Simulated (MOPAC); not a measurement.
# AM1 run of CH5GeI (SMILES [CH3][GeH2][I])

Aim: the vertical ionisation energy of CH5GeI at AM1, from 2 runs. 

Program for the calculation: MOPAC 23.2.5.

### 1 Starting point

CH5GeI: 8 atoms, total charge 0, spin state singlet. As SMILES, `[CH3][GeH2][I]`. Geometry: optimised at AM1.

Bond lengths: C1–Ge2 2.006 Å, Ge2–I3 2.444 Å, C1–H4 1.104 Å, C1–H5 1.104 Å, C1–H6 1.104 Å, Ge2–H7 1.554 Å, Ge2–H8 1.554 Å. Some angles: C1–Ge2–I3 110.5°, C1–Ge2–H7 106.3°, C1–Ge2–H8 106.3°, I3–Ge2–H7 111.7°, I3–Ge2–H8 111.6°, Ge2–C1–H4 107.3°, Ge2–C1–H5 107.3°, Ge2–C1–H6 106.6°, H7–Ge2–H8 110.2°, H4–C1–H5 111.8°.

### 2 Vibrational wavenumbers at AM1

The input, ch5gei.mop:

```
AM1 THERMO FORCE AUX(PRECISION=9) THREADS=1
CH5GeI
[CH3][GeH2][I]
C     -0.600001 +1     0.892078 +1    -0.327162 +1
Ge     0.403864 +1    -0.792641 +1     0.094153 +1
I      1.881224 +1    -0.453518 +1     2.011952 +1
H      0.147427 +1     1.671418 +1    -0.557811 +1
H     -1.199565 +1     1.148840 +1     0.563733 +1
H     -1.239308 +1     0.668861 +1    -1.198858 +1
H      1.202569 +1    -1.155670 +1    -1.188886 +1
H     -0.669503 +1    -1.878845 +1     0.384166 +1
```

The run is started by

```bash
$ mopac ch5gei.mop
```

ch5gei.out:

```text
MOPAC v23.2.5
AM1 CALCULATION RESULTS
[...]
           Empirical Formula: C H5 Ge I  =     8 atoms
      MOLECULAR POINT GROUP   :   Cs
[...]
 DIPOLE           X         Y         Z       TOTAL
 POINT-CHG.    -0.471    -0.791     0.000     0.920
 HYBRID        -0.610    -0.822    -0.000     1.024
 SUM           -1.082    -1.613     0.000     1.942
          GRADIENT NORM =   0.10188
[...]
          ZERO POINT ENERGY      31.139 KCAL/MOL
[...]
 FREQUENCY            44.41         C 1 -- H 6         +34.0% (999.0%)      0.0%
[...]
 FREQUENCY           121.04         C 1 -- Ge2         +30.2% (623.0%)      4.5%
[...]
 FREQUENCY          1934.88         Ge2 -- H 7         +50.0% ( 70.7%)     99.1%
[...]
 FREQUENCY          3127.41         C 1 -- H 5         +49.1% ( 72.2%)     97.5%
[...]
 FREQUENCY          3127.76         C 1 -- H 6         +63.5% ( 82.1%)     99.3%
[...]
 FREQUENCY          3194.48         C 1 -- H 6         +35.2% ( 57.0%)     98.0%
[...]
   TEMP. (K)   PARTITION FUNCTION   H.O.F.    ENTHALPY  HEAT CAPACITY ENTROPY
                                   KCAL/MOL   CAL/MOLE    CAL/K/MOL  CAL/K/MOL
 298.00  VIB.     0.2977D+02                  2122.8862    13.7155    13.8674
         ROT.     0.2088D+06                   888.2803     2.9808    27.3220
         INT.     0.6215D+07                  3011.1665    16.6963    41.1894
         TRA.     0.3081D+28                  1480.4672     4.9680    42.0188
         TOT.                        9.790    4491.6336    21.6643    83.2082
 200.00  VIB.     0.9069D+01                   968.1898     9.6618     9.2225
         ROT.     0.1148D+06                   596.1613     2.9808    26.1333
[...]
           FORCE CONSTANT IN CARTESIAN COORDINATES (Millidynes/A)
    ATOM   CHEMICAL       X               Y               Z
   NUMBER   SYMBOL  FORCE CONSTANT  FORCE CONSTANT  FORCE CONSTANT
      1       C        4.184042        7.882805        7.875200
      2      Ge        3.222164        3.054380        3.504145
      3       I        0.288907        1.518978        0.065777
      4       H        0.927904        1.755971        3.990709
      5       H        0.928020        1.756064        3.990500
      6       H        0.888683        5.135231        0.649646
      7       H        0.309767        0.654937        1.513760
      8       H        0.309721        0.654896        1.513847
[...]
 * JOB ENDED NORMALLY *
[...]
```

Wall time 0.08 s (1 thread of Arm Neoverse V1, shared host).

### 3 The doublet cation: a single-point energy at AM1

The input, input.mop:

```
DISP CHARGE=1 UHF 1SCF AM1 AUX(PRECISION=9) THREADS=1
CH5GeI

C -0.600001 1 0.892078 1 -0.327162 1
Ge 0.403864 1 -0.792641 1 0.094153 1
I 1.881224 1 -0.453518 1 2.011952 1
H 0.147427 1 1.671418 1 -0.557811 1
H -1.199565 1 1.148840 1 0.563733 1
H -1.239308 1 0.668861 1 -1.198858 1
H 1.202569 1 -1.155670 1 -1.188886 1
H -0.669503 1 -1.878845 1 0.384166 1
```

The run is started by

```bash
$ mopac input.mop
```

input.out:

```text
MOPAC v23.2.5
AM1 CALCULATION RESULTS
[...]
           Empirical Formula: C H5 Ge I  =     8 atoms
      MOLECULAR POINT GROUP   :   Cs
[...]
     SCF FIELD WAS ACHIEVED
[...]
                              SUM =        229.06801 KCAL/MOL = FINAL HEAT OF FORMATION
          TOTAL ENERGY            =       -617.13225 EV
          ELECTRONIC ENERGY       =      -1430.86006 EV
          CORE-CORE REPULSION     =        813.72781 EV
          COSMO AREA              =        127.76 SQUARE ANGSTROMS
          COSMO VOLUME            =        120.92 CUBIC ANGSTROMS
          IONIZATION POTENTIAL    =         16.293198 EV
          ALPHA SOMO LUMO (EV)    =        -16.330 -8.220
          BETA  SOMO LUMO (EV)    =        -16.293 -8.550
          NO. OF ALPHA ELECTRONS  =         10
          NO. OF BETA  ELECTRONS  =          9
          MOLECULAR WEIGHT        =        216.5450         POINT GROUP:  Cs
[...]
                             CARTESIAN COORDINATES
   1    C       -0.600001000     0.892078000    -0.327162000
   2   Ge        0.403864000    -0.792641000     0.094153000
   3    I        1.881224000    -0.453518000     2.011952000
   4    H        0.147427000     1.671418000    -0.557811000
   5    H       -1.199565000     1.148840000     0.563733000
   6    H       -1.239308000     0.668861000    -1.198858000
   7    H        1.202569000    -1.155670000    -1.188886000
   8    H       -0.669503000    -1.878845000     0.384166000
           Empirical Formula: C H5 Ge I  =     8 atoms
      MOLECULAR POINT GROUP   :   Cs
[...]
              NET ATOMIC CHARGES AND DIPOLE CONTRIBUTIONS
  ATOM NO.   TYPE          CHARGE      No. of ELECS.   s-Pop       p-Pop
    1          C          -0.266226        4.2662     1.26368     3.00254
    2         Ge           0.221610        3.7784     0.91573     2.86266
    3          I           0.462251        6.5377     1.97905     4.55870
    4          H           0.116637        0.8834     0.88336
    5          H           0.117000        0.8830     0.88300
    6          H           0.138300        0.8617     0.86170
    7          H           0.105236        0.8948     0.89476
    8          H           0.105193        0.8948     0.89481
 DIPOLE           X         Y         Z       TOTAL
 POINT-CHG.    -1.518    -0.194    -1.896     2.437
 HYBRID         0.179     0.356     0.378     0.549
 SUM           -1.339     0.162    -1.518     2.030
[...]
                    (S**2)  =    0.760301
[...]
 * JOB ENDED NORMALLY *
[...]
```

It took 0.04 s on 1 thread of Arm Neoverse V1, shared host.

### 4 Results

Level: AM1.

| quantity | value |
| --- | --- |
| run 2, AM1: heat of formation | 9.8 kcal/mol |
| run 2, AM1: lowest harmonic wavenumber | 44 cm⁻¹ |
| run 2, AM1: highest harmonic wavenumber | 3194 cm⁻¹ |
| run 2, AM1: zero-point energy | 130.3 kJ/mol |
| doublet cation: total energy | -22.67919 Eh |
| doublet cation: HOMO energy (over α and β) | -16.29 eV |
| doublet cation: LUMO energy (over α and β) | -8.55 eV |
| doublet cation: heat of formation | 229.1 kcal/mol |
| doublet cation: ⟨S²⟩ | 0.760 |
| vertical ionisation energy (to the doublet cation) | 9.509 eV |

The vertical ionisation energy comes to 9.51 eV (219 kcal/mol). All 18 modes (run 2, AM1) are real, so the shape is a minimum at this level.
